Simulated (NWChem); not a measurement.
# pyrazole (C3H4N2); SMILES c1cn[nH]c1

```xyz
9

C      0.0345     1.1985     0.0000
C      1.1238     0.2964     0.0000
N      0.7230    -0.9746     0.0000
N     -0.6244    -0.8906     0.0000
C     -1.0847     0.3882     0.0000
H      0.0604     2.2783     0.0000
H      2.1828     0.5197     0.0000
H     -1.1637    -1.7432     0.0000
H     -2.1415     0.6142     0.0000
```
Atoms are numbered in this order, from 1.

Program: NWChem. Pople sets run with spherical d functions. All runs use the structure optimised with B3LYP/6-31G* (spherical d). Vzz is the largest principal value of the second derivative of the potential at the nucleus (NWChem prints the opposite sign); η is the asymmetry. Non-relativistic.

```tsv
level	Vzz N3 (a.u.)	η N3	Vzz N4 (a.u.)	η N4
PBE/def2-TZVP	-0.925	0.69	-0.659	0.45
PBE/def2-SVP	-0.877	0.74	-0.694	0.31
CAM-B3LYP/6-31G*	-0.907	0.68	-0.697	0.34
```
